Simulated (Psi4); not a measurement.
**wB97X/cc-pVDZ run of C3H10Si (SMILES C[SiH](C)C)**

What is the energy change on altering one bond length of C3H10Si at wB97X/cc-pVDZ? 

The results are computed with Psi4 1.11.

### Step 1. The structure to begin with

The species is C3H10Si (14 atoms), meant as a singlet with charge 0. As SMILES, `C[SiH](C)C`. The shape is that of a PBE0-D4/def2-TZVP optimisation.

Bond lengths: C1–Si2 1.874 Å, Si2–C3 1.874 Å, Si2–C4 1.874 Å, C1–H5 1.093 Å, C1–H6 1.093 Å, C1–H7 1.094 Å, Si2–H8 1.494 Å, C3–H9 1.094 Å, C3–H10 1.093 Å, C3–H11 1.093 Å, C4–H12 1.093 Å, C4–H13 1.094 Å, C4–H14 1.093 Å. Some angles: C1–Si2–C3 110.3°, C1–Si2–C4 110.3°, C3–Si2–C4 110.3°, C1–Si2–H8 108.6°, C3–Si2–H8 108.6°, C4–Si2–H8 108.6°, Si2–C1–H5 111.2°, Si2–C1–H6 111.1°, Si2–C1–H7 110.9°, Si2–C3–H9 110.9°.

### Step 2. The energy at wB97X/cc-pVDZ

Contents of job.json:

```json
{
 "schema_name": "qcschema_input",
 "schema_version": 1,
 "molecule": {
  "schema_name": "qcschema_molecule",
  "schema_version": 2,
  "symbols": ["C", "Si", "C", "C", "H", "H", "H", "H", "H", "H", "H", "H", "H", "H"],
  "geometry": [-1.80808996, 2.0458175, -1.96229161, -0.64023921, -0.02759, 0.65932544, 2.34212656, 1.29276164, 2.03674682, -0.09694295, -3.31968188, -0.52458797, -3.5679919, 1.31751705, -2.7607009, -2.16543717, 3.96596822, -1.29087192, -0.41876331, 2.15674443, -3.48824545, -2.60687719, -0.11206076, 2.68416699, 3.83425431, 1.38611411, 0.61000359, 3.02696331, 0.11999761, 3.59274731, 2.04430572, 3.20138503, 2.76712596, -1.83076667, -4.12716186, -1.30353308, 1.3358474, -3.33971298, -2.01388113, 0.55161106, -4.56009811, 0.99399594],
  "molecular_charge": 0,
  "molecular_multiplicity": 1,
  "fix_symmetry": "c1"
 },
 "driver": "energy",
 "model": {
  "method": "wb97x",
  "basis": "cc-pVDZ"
 },
 "keywords": {
  "puream": true,
  "e_convergence": 1e-09,
  "d_convergence": 1e-08,
  "scf_type": "pk",
  "dft_radial_points": 99,
  "dft_spherical_points": 590,
  "scf_properties": ["DIPOLE", "MAYER_INDICES", "QUADRUPOLE"]
 }
}
```

On the command line:

```sh
psi4 --qcschema job.json -n 1 --memory 1600MB
```

stdout:

```text
[...]
  Running in c1 symmetry.
[...]
  Nuclear repulsion =  175.332631918618233
[...]
  Multiplicity = 1
[...]
  Nalpha       = 21
  Nbeta        = 21
[...]
    Number of basis functions: 110
[...]
   @RKS iter   1:  -409.55490085113968   -5.57230e-01   6.31533e-03 ADIIS/DIIS
[...]
   @RKS iter  10:  -409.81777810667137   -3.63798e-12   3.65343e-09 DIIS
[...]
    Orbital Energies [Eh]
    ---------------------
    Doubly Occupied:
       1A    -66.114158     2A    -10.245968     3A    -10.245964
       4A    -10.245961     5A     -5.362253     6A     -3.718290
       7A     -3.717831     8A     -3.717830     9A     -0.844752
      10A     -0.804833    11A     -0.804822    12A     -0.592284
      13A     -0.526891    14A     -0.514260    15A     -0.514245
      16A     -0.494025    17A     -0.494011    18A     -0.482920
      19A     -0.402914    20A     -0.399006    21A     -0.398987
[...]
  @RKS Final Energy:  -409.81777810667137
   => Energetics <=
    Nuclear Repulsion Energy =            175.3326319186182332
    One-Electron Energy =                -909.5497118001501349
    Two-Electron Energy =                 353.5771909367063586
    DFT Exchange-Correlation Energy =     -29.1778891618458793
    Empirical Dispersion Energy =           0.0000000000000000
    VV10 Nonlocal Energy =                  0.0000000000000000
    Total Energy =                       -409.8177781066713692
[...]
 Multipole Moments:
 ------------------------------------------------------------------------------------
     Multipole            Electronic (a.u.)      Nuclear  (a.u.)        Total (a.u.)
 ------------------------------------------------------------------------------------
 L = 1.  Multiply by 2.5417464519 to convert [e a0] to [Debye]
 Dipole X            :         -0.7610063            0.9301532            0.1691469
 Dipole Y            :         -0.0328911            0.0400075            0.0071164
 Dipole Z            :          0.7838679           -0.9578712           -0.1740033
 Magnitude           :                                                    0.2427725
 L = 2.  Multiply by 1.3450342976 to convert [e a0^2] to [Debye ang]
 Quadrupole XX       :       -141.8471422          115.3217556          -26.5253866
 Quadrupole XY       :          2.9651954           -2.9850742           -0.0198787
[...]
```

The result, in JSON:

```text
{
 "driver": "energy",
 "model": {
  "method": "wb97x",
  "basis": "cc-pVDZ"
 },
 "success": true,
 "return_result": -409.81777810667137,
 "properties": {
  "calcinfo_nbasis": 110,
  "calcinfo_nmo": 110,
  "calcinfo_nalpha": 21,
  "calcinfo_nbeta": 21,
  "calcinfo_natom": 14,
  "nuclear_repulsion_energy": 175.33263191861823,
  "return_energy": -409.81777810667137,
  "scf_one_electron_energy": -909.5497118001501,
  "scf_two_electron_energy": 353.57719093670636,
  "scf_xc_energy": -29.17788916184588,
  "scf_dipole_moment": [0.16914692289128763, 0.0071163969134815375, -0.17400331862779006],
  "scf_total_energy": -409.81777810667137,
  "scf_iterations": 10
 }
}
```

Wall time 32 s (1 thread of AMD EPYC 9R45 (Zen 5), shared host); peak memory 0.83 GiB.

### Step 3. The distorted shape: energy and gradient at wB97X/cc-pVDZ

Contents of run_ase.py:

```python
import numpy as np
from ase.calculators.psi4 import Psi4
from ase import Atoms

atoms = Atoms(['C', 'Si', 'C', 'C', 'H', 'H', 'H', 'H', 'H', 'H', 'H', 'H', 'H', 'H'], positions=[
    [-1.049487, 1.247157, -1.246466],
    [-0.338800, -0.014600, 0.348900],
    [1.239400, 0.684100, 1.077800],
    [-0.051300, -1.756700, -0.277600],
    [-1.980787, 0.861757, -1.668966],
    [-1.238587, 2.263257, -0.891166],
    [-0.314287, 1.305857, -2.053966],
    [-1.379500, -0.059300, 1.420400],
    [2.029000, 0.733500, 0.322800],
    [1.601800, 0.063500, 1.901200],
    [1.081800, 1.694100, 1.464300],
    [-0.968800, -2.184000, -0.689800],
    [0.706900, -1.767300, -1.065700],
    [0.291900, -2.413100, 0.526000],
])
calc = Psi4(atoms=atoms, method='wb97x', basis='cc-pVDZ', memory='1600MB', num_threads=1, charge=0, multiplicity=1, label='calc')
calc.psi4.set_options({'puream': True, 'e_convergence': 1e-09, 'd_convergence': 1e-08, 'scf_type': 'pk', 'dft_radial_points': 99, 'dft_spherical_points': 590})
atoms.calc = calc

forces = atoms.get_forces()
print(f'energy: {atoms.get_potential_energy():.6f} eV')
print('forces / eV A^-1')
print(np.round(forces, 5))
```

On the command line:

```sh
python run_ase.py
```

calc.dat, shortened:

```text
[...]
  Running in c1 symmetry.
[...]
  Nuclear repulsion =  169.593818874540688
[...]
  Multiplicity = 1
[...]
  Nalpha       = 21
  Nbeta        = 21
[...]
    Number of basis functions: 110
[...]
   @RKS iter   1:  -409.54800327172711   -7.90981e-01   6.18159e-03 ADIIS/DIIS
[...]
   @RKS iter  10:  -409.80098011078098   -4.66684e-11   9.19833e-09 DIIS
[...]
    Orbital Energies [Eh]
    ---------------------
    Doubly Occupied:
       1A    -66.133300     2A    -10.254315     3A    -10.251593
       4A    -10.251589     5A     -5.377363     6A     -3.733700
       7A     -3.733232     8A     -3.732867     9A     -0.840067
      10A     -0.809136    11A     -0.791254    12A     -0.594485
      13A     -0.523560    14A     -0.517935    15A     -0.504416
      16A     -0.498040    17A     -0.486076    18A     -0.482187
      19A     -0.410451    20A     -0.406579    21A     -0.374230
[...]
  @RKS Final Energy:  -409.80098011078098
   => Energetics <=
    Nuclear Repulsion Energy =            169.5938188745406876
    One-Electron Energy =                -897.9452550274459099
    Two-Electron Energy =                 347.6711345797152717
    DFT Exchange-Correlation Energy =     -29.1206785375910826
    Empirical Dispersion Energy =           0.0000000000000000
    VV10 Nonlocal Energy =                  0.0000000000000000
    Total Energy =                       -409.8009801107809835
[...]
 Multipole Moments:
[...]
  -Total Gradient:
     Atom            X                  Y                   Z
    ------   -----------------  -----------------  -----------------
       1       -0.017540572116     0.030506491072    -0.038270134237
       2        0.018203824904    -0.030620628941     0.037789386361
       3        0.001144979328    -0.001913341296     0.002702955857
       4        0.000978794042    -0.002150772425     0.002624205374
       5        0.004745822170     0.004632285041    -0.000076811044
       6       -0.000000304155    -0.004283306176    -0.005024743728
       7       -0.005716662782     0.001741580493     0.002301982230
       8        0.003150038485    -0.001269469828    -0.000717258698
       9       -0.003980801854    -0.000337219357     0.003820938951
      10       -0.001098625550     0.004018976074    -0.004366032152
      11        0.000769170208    -0.005223396713    -0.001951909044
      12        0.004707788331     0.002205896448     0.002175630818
[...]
```

Standard output:

```text
energy: -11151.252663 eV
forces / eV A^-1
[[ 9.01970e-01 -1.56871e+00  1.96793e+00]
 [-9.36080e-01  1.57458e+00 -1.94321e+00]
 [-5.88800e-02  9.83900e-02 -1.38990e-01]
 [-5.03300e-02  1.10600e-01 -1.34940e-01]
 [-2.44040e-01 -2.38200e-01  3.95000e-03]
 [ 2.00000e-05  2.20260e-01  2.58380e-01]
 [ 2.93960e-01 -8.95600e-02 -1.18370e-01]
 [-1.61980e-01  6.52800e-02  3.68800e-02]
 [ 2.04700e-01  1.73400e-02 -1.96480e-01]
 [ 5.64900e-02 -2.06660e-01  2.24510e-01]
 [-3.95500e-02  2.68600e-01  1.00370e-01]
 [-2.42080e-01 -1.13430e-01 -1.11880e-01]
 [ 1.92360e-01 -3.41000e-03 -2.06290e-01]
 [ 9.13300e-02 -1.41220e-01  2.61680e-01]]
```

It took 52 s on 1 thread of AMD EPYC 9R45 (Zen 5), shared host; peak memory 0.86 GiB.

### Step 4. Summary of results

At wB97X/cc-pVDZ:

| quantity | value |
| --- | --- |
| first shape: total energy | -409.81778 Eh |
| first shape: dipole moment | 0.62 D |
| first shape: HOMO energy | -10.86 eV |
| first shape: LUMO energy | 3.83 eV |
| first shape: HOMO–LUMO gap | 14.68 eV |
| distorted shape: total energy | -409.80098 Eh |
| distorted shape: dipole moment | 0.75 D |
| distorted shape: HOMO energy | -10.18 eV |
| distorted shape: LUMO energy | 3.77 eV |
| distorted shape: HOMO–LUMO gap | 13.95 eV |
| distorted shape: largest force on an atom | 2.673 eV/Å |
| energy change with the C1–Si2 bond stretched from 1.874 to 2.155 Å | 0.457 eV |

**Reading.** With the C1–Si2 bond stretched from 1.874 to 2.155 Å the energy rises by 0.46 eV (44.1 kJ/mol). The first shape isn't relaxed at this level, so the change isn't measured from a minimum.
